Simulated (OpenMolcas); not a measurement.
# RbLi (SMILES [Li][Rb]): CCSD(T)/def2-SVP (core potential)

What is the vertical singlet–triplet gap of RbLi at CCSD(T)/def2-SVP (core potential)? 

The results are computed with OpenMolcas 26.06.

1 further run of the same task is left out (set aside as unsound or not needed).

## Step 1: The structure to begin with

The species is RbLi (2 atoms), meant as a singlet with charge 0. SMILES: `[Li][Rb]`. The shape comes from GFN2-xTB, which is rough for such elements, and wasn't checked as a minimum.

Bond lengths: Li1–Rb2 3.150 Å.

## Step 2: The energy at CCSD(T)/def2-SVP (core potential)

struct.xyz

```xyz
2

Li     0.000000     0.000000     0.000000
Rb     0.000000     0.000000     3.150370
```

job.inp

```
* LiRb CCSD(T)
>>> EXPORT MOLCAS_PRINT=2

&GATEWAY
 BasLib = $CurrDir
 Coord = struct.xyz
 Basis = def2-SVP
 Group = NoSym

&SEWARD

&SCF
 PrOrbitals = 0

&RASSCF
 FileOrb = $Project.ScfOrb
 Spin = 1
 Nactel = 0 0 0
 Inactive = 6
 Ras2 = 0
 OutOrbitals = Canonical
 OrbListing = Nothing

&MOTRA
 JobIph
 Frozen = 0

&CCSDT
 CCT
 Triples = 2
 Iterations = 50
 Extrapolation = 5 4
```

The basis set def2-SVP is read from a file made from the Basis Set Exchange's data (not shown).

The run is started by

```console
export MOLCAS_MEM=1860
pymolcas job.inp > job.log
```

Standard output:

```text
--- Start Module: gateway ---
[...]
--- Stop Module: gateway /rc=_RC_ALL_IS_WELL_ ---
[...]
      Basis functions           33
[...]
       Convergence after   8 Iterations
[...]
::    Total SCF energy                                -31.2199506545
[...]
      Total spin, S                                     0.0000000000
[...]
      Number of active orbitals                  0
[...]
      Spin quantum number                      0.0
[...]
      Active orbitals                            0
[...]
      Number of CSFs                             1
[...]
      Number of root(s) required                 1
[...]
      Convergence after  4 iterations
[...]
      Natural orbitals and occupation numbers for root  1
      ************************************************************************************************************************
      *                                                    Final results                                                     *
      ************************************************************************************************************************
[...]
::    RASSCF root number  1 Total energy:    -31.21995065
[...]
      Total electronic charge=   12.000000
      Total            charge=   -0.000000
[...]
      Dipole Moment (debye):
      Origin of the operator (angstrom)=    0.0000    0.0000    2.9099
                   X=  4.3364E-16               Y=  3.9714E-15               Z=  4.2542E+00           Total=  4.2542E+00
      Quadrupole Moment (debye*angstrom):
[...]
--- Start Module: motra ---
[...]
      *** WARNING: Default frozen orbitals is overwritten by user input.
      *** Default values:   1
[...]
--- Stop Module: motra /rc=_RC_ALL_IS_WELL_ ---
--- Start Module: ccsdt ---
[...]
      Convergence after                    11  Iterations
      Total energy (diff) :     -31.30810458       0.00000007
[...]
 METHOD                       : CCSD+T(CCSD)+<T3(1)WT1> = CCSD(T)
[...]
       CCSD     =       -31.3081045823337
[...]
--- Stop Module: ccsdt /rc=_RC_ALL_IS_WELL_ ---
[...]
```

Wall time 2.1 s (1 thread of Arm Neoverse V2, shared host); peak memory 0.37 GiB.

## Step 3: The triplet, same level

struct.xyz is that of step 2.

job.input

```
* LiRb CCSD(T)

&GATEWAY
  BasLib=$CurrDir
  Coord=struct.xyz
  Basis=def2-SVP
  Group=NoSym

&SEWARD

&SCF
  UHF
  Spin=3
  PrOrbitals=0

&RASSCF
  FileOrb=$Project.UnaOrb
  Spin=3
  Nactel=2 0 0
  Inactive=5
  Ras2=2
  OutOrbitals=Canonical
  OrbListing=Nothing

&MOTRA
  JobIph
  Frozen=0

&CCSDT
  CCT
  Triples=3
  Iterations=50
  Extrapolation=5 4
```

The basis set def2-SVP is read from a file made from the Basis Set Exchange's data (not shown).

The run is started by

```console
export MOLCAS_MEM=1860
pymolcas job.input > job.log
```

Standard output:

```text
--- Start Module: gateway ---
[...]
--- Stop Module: gateway /rc=_RC_ALL_IS_WELL_ ---
[...]
      Basis functions           33
[...]
       Convergence after  18 Iterations
[...]
::    Total SCF energy                                -31.2051605509
[...]
      Total spin, S                                     1.0001208658
[...]
      Number of active orbitals                  2
[...]
      Spin quantum number                      1.0
[...]
      Active orbitals                            2
[...]
      Number of CSFs                             1
[...]
      Number of root(s) required                 1
[...]
      Convergence after  7 iterations
[...]
      printout of CI-coefficients larger than  0.05 for root  1
      energy=     -31.205030
      conf/sym  11     Coeff  Weight
             1  uu   1.00000 1.00000
      Natural orbitals and occupation numbers for root  1
      sym 1:   1.000000   1.000000
      ************************************************************************************************************************
      *                                                    Final results                                                     *
[...]
::    RASSCF root number  1 Total energy:    -31.20502988
[...]
      Total electronic charge=   12.000000
      Total            charge=   -0.000000
[...]
      Dipole Moment (debye):
      Origin of the operator (angstrom)=    0.0000    0.0000    2.9099
                   X= -1.3819E-15               Y=  5.1100E-16               Z= -9.2941E-02           Total=  9.2941E-02
      Quadrupole Moment (debye*angstrom):
[...]
--- Start Module: motra ---
[...]
      *** WARNING: Default frozen orbitals is overwritten by user input.
      *** Default values:   1
[...]
--- Stop Module: motra /rc=_RC_ALL_IS_WELL_ ---
--- Start Module: ccsdt ---
[...]
      Convergence after                    13  Iterations
      Total energy (diff) :     -31.27225007       0.00000002
[...]
 METHOD                       : CCSD+T(CCSD)+<T3(1)WT1>+<T3(1)UT2> = CCSD(T)
[...]
       CCSD     =       -31.2722500686511
[...]
--- Stop Module: ccsdt /rc=_RC_ALL_IS_WELL_ ---
[...]
```

Run time: 2.6 s. Hardware: 1 thread of Arm Neoverse V2, shared host; peak memory 0.37 GiB.

## Step 4: Summary of results

At CCSD(T)/def2-SVP (core potential):

| quantity | value |
| --- | --- |
| singlet: total energy | -31.31002 Eh |
| singlet: dipole moment (mean-field density) | 4.25 D |
| singlet: HOMO energy (Hartree–Fock orbitals) | -4.12 eV |
| singlet: LUMO energy (Hartree–Fock orbitals) | 0.09 eV |
| singlet: HOMO–LUMO gap (Hartree–Fock orbitals) | 4.21 eV |
| singlet: correlation energy | -90.1 mEh |
| singlet: (T) correction | -1.91 mEh |
| triplet: total energy | -31.27346 Eh |
| triplet: (T) correction | -1.21 mEh |
| vertical energy of the triplet above the singlet | 0.995 eV |

**Reading.** At this shape the triplet lies 0.99 eV (22.9 kcal/mol) above the singlet. The triples (singlet) make up 2.1 % of the correlation energy.
